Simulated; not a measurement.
**A spherical quantum dot from 10 to 16 electrons**

Which level does each new electron take in a hard-walled sphere of radius 11.1 bohr*, with a point charge of +2 at the centre, and at which counts is the dot hardest to charge further? Each count tries a few candidate levels and keeps the lowest.

The numbers are computed with a radial solver (version 2): non-relativistic spin-polarised Kohn-Sham, PBE, spherically averaged shells.

## (1) What is given

```
well                     : a hard-walled sphere of radius 11.1 bohr*, with a point charge of +2 at the centre
functional               : PBE
levels                   : named by radial order: 1s, 1p, 1d, 2s, 1f and so on
units                    : effective atomic units, hartree* and bohr*
configuration carried in : 1s2 1p(up 3, down 2) 2s2 (N = 9, energy -0.125021)
```

The runs follow, count by count.

## (2) 10 electrons

Candidate: add 1p down. The run's settings:

```ini
kind = hard wall
xc = PBE
radius = 11.1  # bohr
z = 2  # e
electrons = 10
background = 0  # e
configuration = 1s2 1p6 2s2
```

Run with:

```sh
> python run_model.py task.json out
```

task.json names the series; the program runs every candidate in turn, and a move starts from the lowest state found so far. In the records, mag is the spin moment and err the last SCF error; their hartree and bohr are effective units.

Results of the run (chosen fields of its result record, rounded):

```text
{
  "status": "converged",
  "energy_total [hartree]": 0.712323476,
  "energy_kinetic [hartree]": 3.683437,
  "energy_external [hartree]": -8.859276,
  "energy_hartree [hartree]": 7.916002,
  "energy_xc [hartree]": -2.027839,
  "energy_background [hartree]": 0.0,
  "orbitals [level, occupation, hartree, mean radius in bohr]": [
    ["1s up", 1, 0.485344, 0.950082],
    ["1p up", 3, 0.889118, 7.87119],
    ["2s up", 1, 0.870679, 7.75013],
    ["1s down", 1, 0.485344, 0.950082],
    ["1p down", 3, 0.889118, 7.87119],
    ["2s down", 1, 0.870679, 7.75013]
  ],
  "r2_mean [bohr^2]": 51.1116,
  "mag [bohr magneton]": 0,
  "err": 4.3e-10
}
```

Candidate: add 1d up. Changed: configuration = 1s2 1p(up 3, down 2) 1d(up 1, down 0) 2s2.

Result:

```text
{
  "status": "converged",
  "energy_total [hartree]": 0.741669112,
  "energy_kinetic [hartree]": 3.727509,
  "energy_external [hartree]": -8.851843,
  "energy_hartree [hartree]": 7.900621,
  "energy_xc [hartree]": -2.034619,
  "energy_background [hartree]": 0.0,
  "orbitals [level, occupation, hartree, mean radius in bohr]": [
    ["1s up", 1, 0.481533, 0.949457],
    ["1p up", 3, 0.882634, 7.88697],
    ["1d up", 1, 0.917858, 8.08099],
    ["2s up", 1, 0.864295, 7.76881],
    ["1s down", 1, 0.48148, 0.950372],
    ["1p down", 2, 0.894596, 7.83706],
    ["2s down", 1, 0.875949, 7.71117]
  ],
  "r2_mean [bohr^2]": 51.35137,
  "mag [bohr magneton]": 2,
  "err": 6.7e-10
}
```

Candidate: add 1d down. Changed: configuration = 1s2 1p(up 3, down 2) 1d(up 0, down 1) 2s2.

Result:

```text
{
  "status": "converged",
  "energy_total [hartree]": 0.747661635,
  "energy_kinetic [hartree]": 3.727215,
  "energy_external [hartree]": -8.852039,
  "energy_hartree [hartree]": 7.900864,
  "energy_xc [hartree]": -2.02838,
  "energy_background [hartree]": 0.0,
  "orbitals [level, occupation, hartree, mean radius in bohr]": [
    ["1s up", 1, 0.48158, 0.949803],
    ["1p up", 3, 0.888208, 7.85281],
    ["2s up", 1, 0.869651, 7.72897],
    ["1s down", 1, 0.481654, 0.949992],
    ["1p down", 2, 0.88811, 7.88219],
    ["1d down", 1, 0.923389, 8.07853],
    ["2s down", 1, 0.869741, 7.76274]
  ],
  "r2_mean [bohr^2]": 51.34851,
  "mag [bohr magneton]": 0,
  "err": 1.5e-09
}
```

Candidate: move 1p up to 1d up. Changed: configuration = 1s2 1p(up 2, down 3) 1d(up 1, down 0) 2s2.

Result:

```text
{
  "status": "converged",
  "energy_total [hartree]": 0.747661635,
  "energy_kinetic [hartree]": 3.727215,
  "energy_external [hartree]": -8.852039,
  "energy_hartree [hartree]": 7.900864,
  "energy_xc [hartree]": -2.02838,
  "energy_background [hartree]": 0.0,
  "orbitals [level, occupation, hartree, mean radius in bohr]": [
    ["1s up", 1, 0.481654, 0.949992],
    ["1p up", 2, 0.88811, 7.88219],
    ["1d up", 1, 0.923389, 8.07853],
    ["2s up", 1, 0.869741, 7.76274],
    ["1s down", 1, 0.48158, 0.949803],
    ["1p down", 3, 0.888208, 7.85281],
    ["2s down", 1, 0.869651, 7.72897]
  ],
  "r2_mean [bohr^2]": 51.34851,
  "mag [bohr magneton]": 0,
  "err": 1.5e-09
}
```

Candidate: move 1p down to 1d up: the same state as a run above.

Candidate: move 1p down to 1d down: the same state as a run above.

| candidate | configuration | above the lowest (hartree*) |
| --- | --- | --- |
| add 1p down | 1s2 1p6 2s2 | lowest |
| add 1d up | 1s2 1p(up 3, down 2) 1d(up 1, down 0) 2s2 | 0.0293 |
| add 1d down | 1s2 1p(up 3, down 2) 1d(up 0, down 1) 2s2 | 0.0353 |
| move 1p up to 1d up | 1s2 1p(up 2, down 3) 1d(up 1, down 0) 2s2 | 0.0353 |
| move 1p down to 1d up | 1s2 1p(up 3, down 2) 1d(up 1, down 0) 2s2 | 0.0293 |
| move 1p down to 1d down | 1s2 1p(up 3, down 2) 1d(up 0, down 1) 2s2 | 0.0353 |

Lowest: 1s2 1p6 2s2.

From the same record, its empty bound levels (hartree) and its density (bohr, e/bohr³):

```text
empty: [["1d up", 0.92452], ["1f up", 0.97378], ["2p up", 1.0998], ["1g up", 1.0358], ["1d down", 0.92452], ["1f down", 0.97378], ["2p down", 1.0998], ["1g down", 1.0358]]
r: [0.286, 0.84, 1.394, 1.948, 2.502, 3.056, 3.61, 4.164, 4.718, 5.272, 5.826, 6.38, 6.934, 7.488, 8.042, 8.596, 9.15, 9.704, 10.26, 10.81]
n: [1.191, 0.1644, 0.02808, 0.005599, 0.001385, 0.0005845, 0.000536, 0.0006992, 0.0009684, 0.001314, 0.001715, 0.002134, 0.002504, 0.002733, 0.002723, 0.002406, 0.001798, 0.001038, 0.0003948, 4.675e-05]
```

## (3) Electron number 11

Candidate: add 1d up. The run's settings:

```ini
kind = hard wall
xc = PBE
radius = 11.1  # bohr
z = 2  # e
electrons = 11
background = 0  # e
configuration = 1s2 1p6 1d(up 1, down 0) 2s2
```

Results of the run (chosen fields of its result record, rounded):

```text
{
  "status": "converged",
  "energy_total [hartree]": 1.68768452,
  "energy_kinetic [hartree]": 3.876932,
  "energy_external [hartree]": -9.083427,
  "energy_hartree [hartree]": 9.085366,
  "energy_xc [hartree]": -2.191186,
  "energy_background [hartree]": 0.0,
  "orbitals [level, occupation, hartree, mean radius in bohr]": [
    ["1s up", 1, 0.597558, 0.9494],
    ["1p up", 3, 0.991939, 7.96905],
    ["1d up", 1, 1.02632, 8.14549],
    ["2s up", 1, 0.974091, 7.86131],
    ["1s down", 1, 0.597509, 0.949703],
    ["1p down", 3, 0.997507, 7.93827],
    ["2s down", 1, 0.979471, 7.82595]
  ],
  "r2_mean [bohr^2]": 53.56501,
  "mag [bohr magneton]": 1,
  "err": 1.7e-09
}
```

Candidate: move 1d up to 1f up. Changed: configuration = 1s2 1p6 2s2 1f(up 1, down 0).

Result:

```text
{
  "status": "converged",
  "energy_total [hartree]": 1.73589309,
  "energy_kinetic [hartree]": 3.932918,
  "energy_external [hartree]": -9.07858,
  "energy_hartree [hartree]": 9.072858,
  "energy_xc [hartree]": -2.191303,
  "energy_background [hartree]": 0.0,
  "orbitals [level, occupation, hartree, mean radius in bohr]": [
    ["1s up", 1, 0.595115, 0.949534],
    ["1p up", 3, 0.99111, 7.97571],
    ["2s up", 1, 0.9733, 7.86843],
    ["1f up", 1, 1.07359, 8.31161],
    ["1s down", 1, 0.595057, 0.949562],
    ["1p down", 3, 0.996692, 7.92376],
    ["2s down", 1, 0.978567, 7.80936]
  ],
  "r2_mean [bohr^2]": 53.75116,
  "mag [bohr magneton]": 1,
  "err": 5.3e-10
}
```

Candidate: move 1p down to 1d up. Changed: configuration = 1s2 1p(up 3, down 2) 1d(up 2, down 0) 2s2.

Result:

```text
{
  "status": "converged",
  "energy_total [hartree]": 1.71083418,
  "energy_kinetic [hartree]": 3.920261,
  "energy_external [hartree]": -9.076676,
  "energy_hartree [hartree]": 9.070957,
  "energy_xc [hartree]": -2.203707,
  "energy_background [hartree]": 0.0,
  "orbitals [level, occupation, hartree, mean radius in bohr]": [
    ["1s up", 1, 0.594092, 0.948847],
    ["1p up", 3, 0.986215, 7.9759],
    ["1d up", 2, 1.02051, 8.14946],
    ["2s up", 1, 0.968414, 7.86999],
    ["1s down", 1, 0.594011, 0.949975],
    ["1p down", 2, 1.00311, 7.90963],
    ["2s down", 1, 0.984907, 7.79367]
  ],
  "r2_mean [bohr^2]": 53.76589,
  "mag [bohr magneton]": 3,
  "err": 1e-09
}
```

Candidate: move 1p down to 1d down. Changed: configuration = 1s2 1p(up 3, down 2) 1d(up 1, down 1) 2s2.

Result:

```text
{
  "status": "converged",
  "energy_total [hartree]": 1.72232533,
  "energy_kinetic [hartree]": 3.919982,
  "energy_external [hartree]": -9.076601,
  "energy_hartree [hartree]": 9.07071,
  "energy_xc [hartree]": -2.191766,
  "energy_background [hartree]": 0.0,
  "orbitals [level, occupation, hartree, mean radius in bohr]": [
    ["1s up", 1, 0.594017, 0.949106],
    ["1p up", 3, 0.991108, 7.95462],
    ["1d up", 1, 1.02564, 8.13442],
    ["2s up", 1, 0.973172, 7.84496],
    ["1s down", 1, 0.594029, 0.949613],
    ["1p down", 2, 0.996585, 7.94931],
    ["1d down", 1, 1.03117, 8.13102],
    ["2s down", 1, 0.978618, 7.83858]
  ],
  "r2_mean [bohr^2]": 53.76911,
  "mag [bohr magneton]": 1,
  "err": 9.7e-10
}
```

| candidate | configuration | above the lowest (hartree*) |
| --- | --- | --- |
| add 1d up | 1s2 1p6 1d(up 1, down 0) 2s2 | lowest |
| move 1d up to 1f up | 1s2 1p6 2s2 1f(up 1, down 0) | 0.0482 |
| move 1p down to 1d up | 1s2 1p(up 3, down 2) 1d(up 2, down 0) 2s2 | 0.0231 |
| move 1p down to 1d down | 1s2 1p(up 3, down 2) 1d(up 1, down 1) 2s2 | 0.0346 |

Kept: 1s2 1p6 1d(up 1, down 0) 2s2.

## (4) Electron number 12

Candidate: add 1d up. The run's settings:

```ini
kind = hard wall
xc = PBE
radius = 11.1  # bohr
z = 2  # e
electrons = 12
background = 0  # e
configuration = 1s2 1p6 1d(up 2, down 0) 2s2
```

Results of the run (chosen fields of its result record, rounded):

```text
{
  "status": "converged",
  "energy_total [hartree]": 2.76509676,
  "energy_kinetic [hartree]": 4.076967,
  "energy_external [hartree]": -9.306935,
  "energy_hartree [hartree]": 10.3585,
  "energy_xc [hartree]": -2.363437,
  "energy_background [hartree]": 0.0,
  "orbitals [level, occupation, hartree, mean radius in bohr]": [
    ["1s up", 1, 0.709404, 0.948844],
    ["1p up", 3, 1.095, 8.05024],
    ["1d up", 2, 1.12855, 8.20908],
    ["2s up", 1, 1.07763, 7.9532],
    ["1s down", 1, 0.70933, 0.949379],
    ["1p down", 3, 1.10549, 8.00305],
    ["2s down", 1, 1.08784, 7.89918]
  ],
  "r2_mean [bohr^2]": 55.68417,
  "mag [bohr magneton]": 2,
  "err": 1.4e-10
}
```

Candidate: add 1d down. Changed: configuration = 1s2 1p6 1d(up 1, down 1) 2s2.

Result:

```text
{
  "status": "converged",
  "energy_total [hartree]": 2.77055747,
  "energy_kinetic [hartree]": 4.076974,
  "energy_external [hartree]": -9.306722,
  "energy_hartree [hartree]": 10.35809,
  "energy_xc [hartree]": -2.357783,
  "energy_background [hartree]": 0.0,
  "orbitals [level, occupation, hartree, mean radius in bohr]": [
    ["1s up", 1, 0.709259, 0.949079],
    ["1p up", 3, 1.09989, 8.03069],
    ["1d up", 1, 1.13365, 8.19457],
    ["2s up", 1, 1.0824, 7.93061],
    ["1s down", 1, 0.709259, 0.949079],
    ["1p down", 3, 1.09989, 8.03069],
    ["1d down", 1, 1.13365, 8.19457],
    ["2s down", 1, 1.0824, 7.93061]
  ],
  "r2_mean [bohr^2]": 55.68881,
  "mag [bohr magneton]": 0,
  "err": 7.6e-10
}
```

Candidate: add 1f up. Changed: configuration = 1s2 1p6 1d(up 1, down 0) 2s2 1f(up 1, down 0).

Result:

```text
{
  "status": "converged",
  "energy_total [hartree]": 2.81247974,
  "energy_kinetic [hartree]": 4.132194,
  "energy_external [hartree]": -9.302544,
  "energy_hartree [hartree]": 10.34662,
  "energy_xc [hartree]": -2.363787,
  "energy_background [hartree]": 0.0,
  "orbitals [level, occupation, hartree, mean radius in bohr]": [
    ["1s up", 1, 0.707191, 0.948955],
    ["1p up", 3, 1.09427, 8.05424],
    ["1d up", 1, 1.12779, 8.21271],
    ["2s up", 1, 1.07692, 7.95739],
    ["1f up", 1, 1.17515, 8.36135],
    ["1s down", 1, 0.707111, 0.949262],
    ["1p down", 3, 1.10476, 7.99097],
    ["2s down", 1, 1.08703, 7.88545]
  ],
  "r2_mean [bohr^2]": 55.84158,
  "mag [bohr magneton]": 2,
  "err": 1.7e-09
}
```

Candidate: move 1d up to 1d down: the same state as a run above.

Candidate: move 1d up to 1f up: the same state as a run above.

Candidate: move 1p down to 1d up. Changed: configuration = 1s2 1p(up 3, down 2) 1d(up 3, down 0) 2s2.

Result:

```text
{
  "status": "converged",
  "energy_total [hartree]": 2.78275034,
  "energy_kinetic [hartree]": 4.119744,
  "energy_external [hartree]": -9.300581,
  "energy_hartree [hartree]": 10.3446,
  "energy_xc [hartree]": -2.381015,
  "energy_background [hartree]": 0.0,
  "orbitals [level, occupation, hartree, mean radius in bohr]": [
    ["1s up", 1, 0.706143, 0.948348],
    ["1p up", 3, 1.08981, 8.05313],
    ["1d up", 3, 1.12333, 8.20992],
    ["2s up", 1, 1.07247, 7.95747],
    ["1s down", 1, 0.70605, 0.949615],
    ["1p down", 2, 1.11119, 7.97903],
    ["2s down", 1, 1.0934, 7.87241]
  ],
  "r2_mean [bohr^2]": 55.8589,
  "mag [bohr magneton]": 4,
  "err": 1.9e-09
}
```

Candidate: move 1p down to 1d down. Changed: configuration = 1s2 1p(up 3, down 2) 1d(up 2, down 1) 2s2.

Result:

```text
{
  "status": "converged",
  "energy_total [hartree]": 2.79907864,
  "energy_kinetic [hartree]": 4.119295,
  "energy_external [hartree]": -9.300595,
  "energy_hartree [hartree]": 10.34447,
  "energy_xc [hartree]": -2.364088,
  "energy_background [hartree]": 0.0,
  "orbitals [level, occupation, hartree, mean radius in bohr]": [
    ["1s up", 1, 0.70612, 0.948556],
    ["1p up", 3, 1.09425, 8.03869],
    ["1d up", 2, 1.12792, 8.19991],
    ["2s up", 1, 1.07681, 7.9403],
    ["1s down", 1, 0.706097, 0.949293],
    ["1p down", 2, 1.10466, 8.01391],
    ["1d down", 1, 1.13859, 8.18182],
    ["2s down", 1, 1.08707, 7.91153]
  ],
  "r2_mean [bohr^2]": 55.86011,
  "mag [bohr magneton]": 2,
  "err": 9.8e-10
}
```

| candidate | configuration | above the lowest (hartree*) |
| --- | --- | --- |
| add 1d up | 1s2 1p6 1d(up 2, down 0) 2s2 | lowest |
| add 1d down | 1s2 1p6 1d(up 1, down 1) 2s2 | 0.00546 |
| add 1f up | 1s2 1p6 1d(up 1, down 0) 2s2 1f(up 1, down 0) | 0.0474 |
| move 1d up to 1d down | 1s2 1p6 1d(up 1, down 1) 2s2 | 0.00546 |
| move 1d up to 1f up | 1s2 1p6 1d(up 1, down 0) 2s2 1f(up 1, down 0) | 0.0474 |
| move 1p down to 1d up | 1s2 1p(up 3, down 2) 1d(up 3, down 0) 2s2 | 0.0177 |
| move 1p down to 1d down | 1s2 1p(up 3, down 2) 1d(up 2, down 1) 2s2 | 0.0340 |

The series goes on from 1s2 1p6 1d(up 2, down 0) 2s2.

From the same record, its empty bound levels (hartree) and its density (bohr, e/bohr³):

```text
empty: [["1f up", 1.176], ["2p up", 1.3202], ["1g up", 1.2362], ["1d down", 1.1395], ["1f down", 1.1874], ["2p down", 1.3255], ["1g down", 1.2481]]
r: [0.2985, 0.8518, 1.405, 1.959, 2.512, 3.065, 3.619, 4.172, 4.725, 5.279, 5.832, 6.385, 6.939, 7.492, 8.045, 8.599, 9.152, 9.706, 10.26, 10.81]
n: [1.136, 0.158, 0.02713, 0.005387, 0.001292, 0.0004968, 0.0004284, 0.0005772, 0.0008499, 0.001233, 0.001717, 0.002276, 0.002841, 0.003292, 0.003472, 0.003238, 0.002547, 0.001535, 0.0006001, 7.216e-05]
```

## (5) N = 13

Candidate: add 1d up. The run's settings:

```ini
kind = hard wall
xc = PBE
radius = 11.1  # bohr
z = 2  # e
electrons = 13
background = 0  # e
configuration = 1s2 1p6 1d(up 3, down 0) 2s2
```

Results of the run (chosen fields of its result record, rounded):

```text
{
  "status": "converged",
  "energy_total [hartree]": 3.94485124,
  "energy_kinetic [hartree]": 4.283554,
  "energy_external [hartree]": -9.529623,
  "energy_hartree [hartree]": 11.73458,
  "energy_xc [hartree]": -2.543661,
  "energy_background [hartree]": 0.0,
  "orbitals [level, occupation, hartree, mean radius in bohr]": [
    ["1s up", 1, 0.820811, 0.948385],
    ["1p up", 3, 1.19811, 8.12088],
    ["1d up", 3, 1.23097, 8.26524],
    ["2s up", 1, 1.18114, 8.03279],
    ["1s down", 1, 0.820724, 0.949098],
    ["1p down", 3, 1.2131, 8.06467],
    ["2s down", 1, 1.1958, 7.96863]
  ],
  "r2_mean [bohr^2]": 57.54382,
  "mag [bohr magneton]": 3,
  "err": 2e-09
}
```

Candidate: add 1d down. Changed: configuration = 1s2 1p6 1d(up 2, down 1) 2s2.

Result:

```text
{
  "status": "converged",
  "energy_total [hartree]": 3.95513512,
  "energy_kinetic [hartree]": 4.283397,
  "energy_external [hartree]": -9.529481,
  "energy_hartree [hartree]": 11.73425,
  "energy_xc [hartree]": -2.533032,
  "energy_background [hartree]": 0.0,
  "orbitals [level, occupation, hartree, mean radius in bohr]": [
    ["1s up", 1, 0.820708, 0.948581],
    ["1p up", 3, 1.20255, 8.10732],
    ["1d up", 2, 1.23555, 8.25531],
    ["2s up", 1, 1.1855, 8.01699],
    ["1s down", 1, 0.820679, 0.948822],
    ["1p down", 3, 1.20748, 8.08954],
    ["1d down", 1, 1.24065, 8.24171],
    ["2s down", 1, 1.19032, 7.99667]
  ],
  "r2_mean [bohr^2]": 57.54694,
  "mag [bohr magneton]": 1,
  "err": 1.1e-09
}
```

Candidate: add 1f up. Changed: configuration = 1s2 1p6 1d(up 2, down 0) 2s2 1f(up 1, down 0).

Result:

```text
{
  "status": "converged",
  "energy_total [hartree]": 3.9915158,
  "energy_kinetic [hartree]": 4.338093,
  "energy_external [hartree]": -9.525585,
  "energy_hartree [hartree]": 11.72318,
  "energy_xc [hartree]": -2.544169,
  "energy_background [hartree]": 0.0,
  "orbitals [level, occupation, hartree, mean radius in bohr]": [
    ["1s up", 1, 0.818777, 0.948475],
    ["1p up", 3, 1.19746, 8.1233],
    ["1d up", 2, 1.2303, 8.26753],
    ["2s up", 1, 1.1805, 8.03526],
    ["1f up", 1, 1.27695, 8.40613],
    ["1s down", 1, 0.818686, 0.949002],
    ["1p down", 3, 1.21243, 8.05452],
    ["2s down", 1, 1.19507, 7.95715]
  ],
  "r2_mean [bohr^2]": 57.67925,
  "mag [bohr magneton]": 3,
  "err": 1.3e-09
}
```

Candidate: move 1d up to 1d down: the same state as a run above.

Candidate: move 1d up to 1f up: the same state as a run above.

Candidate: move 1p down to 1d up. Changed: configuration = 1s2 1p(up 3, down 2) 1d(up 4, down 0) 2s2.

Result:

```text
{
  "status": "converged",
  "energy_total [hartree]": 3.95751093,
  "energy_kinetic [hartree]": 4.32589,
  "energy_external [hartree]": -9.523561,
  "energy_hartree [hartree]": 11.72101,
  "energy_xc [hartree]": -2.56583,
  "energy_background [hartree]": 0.0,
  "orbitals [level, occupation, hartree, mean radius in bohr]": [
    ["1s up", 1, 0.817704, 0.947946],
    ["1p up", 3, 1.19335, 8.12192],
    ["1d up", 4, 1.22619, 8.26461],
    ["2s up", 1, 1.17639, 8.03501],
    ["1s down", 1, 0.817607, 0.949295],
    ["1p down", 2, 1.21885, 8.0445],
    ["2s down", 1, 1.20145, 7.94634]
  ],
  "r2_mean [bohr^2]": 57.69897,
  "mag [bohr magneton]": 5,
  "err": 1.4e-09
}
```

Candidate: move 1p down to 1d down. Changed: configuration = 1s2 1p(up 3, down 2) 1d(up 3, down 1) 2s2.

Result:

```text
{
  "status": "converged",
  "energy_total [hartree]": 3.97822098,
  "energy_kinetic [hartree]": 4.325165,
  "energy_external [hartree]": -9.523781,
  "energy_hartree [hartree]": 11.72122,
  "energy_xc [hartree]": -2.544384,
  "energy_background [hartree]": 0.0,
  "orbitals [level, occupation, hartree, mean radius in bohr]": [
    ["1s up", 1, 0.817788, 0.948118],
    ["1p up", 3, 1.19743, 8.11148],
    ["1d up", 3, 1.23038, 8.25757],
    ["2s up", 1, 1.18041, 8.02243],
    ["1s down", 1, 0.817746, 0.949018],
    ["1p down", 2, 1.21234, 8.07512],
    ["1d down", 1, 1.24566, 8.23045],
    ["2s down", 1, 1.19511, 7.98042]
  ],
  "r2_mean [bohr^2]": 57.69585,
  "mag [bohr magneton]": 3,
  "err": 2e-09
}
```

| candidate | configuration | above the lowest (hartree*) |
| --- | --- | --- |
| add 1d up | 1s2 1p6 1d(up 3, down 0) 2s2 | lowest |
| add 1d down | 1s2 1p6 1d(up 2, down 1) 2s2 | 0.0103 |
| add 1f up | 1s2 1p6 1d(up 2, down 0) 2s2 1f(up 1, down 0) | 0.0467 |
| move 1d up to 1d down | 1s2 1p6 1d(up 2, down 1) 2s2 | 0.0103 |
| move 1d up to 1f up | 1s2 1p6 1d(up 2, down 0) 2s2 1f(up 1, down 0) | 0.0467 |
| move 1p down to 1d up | 1s2 1p(up 3, down 2) 1d(up 4, down 0) 2s2 | 0.0127 |
| move 1p down to 1d down | 1s2 1p(up 3, down 2) 1d(up 3, down 1) 2s2 | 0.0334 |

Kept: 1s2 1p6 1d(up 3, down 0) 2s2.

(Continued in part 2 of 2.)
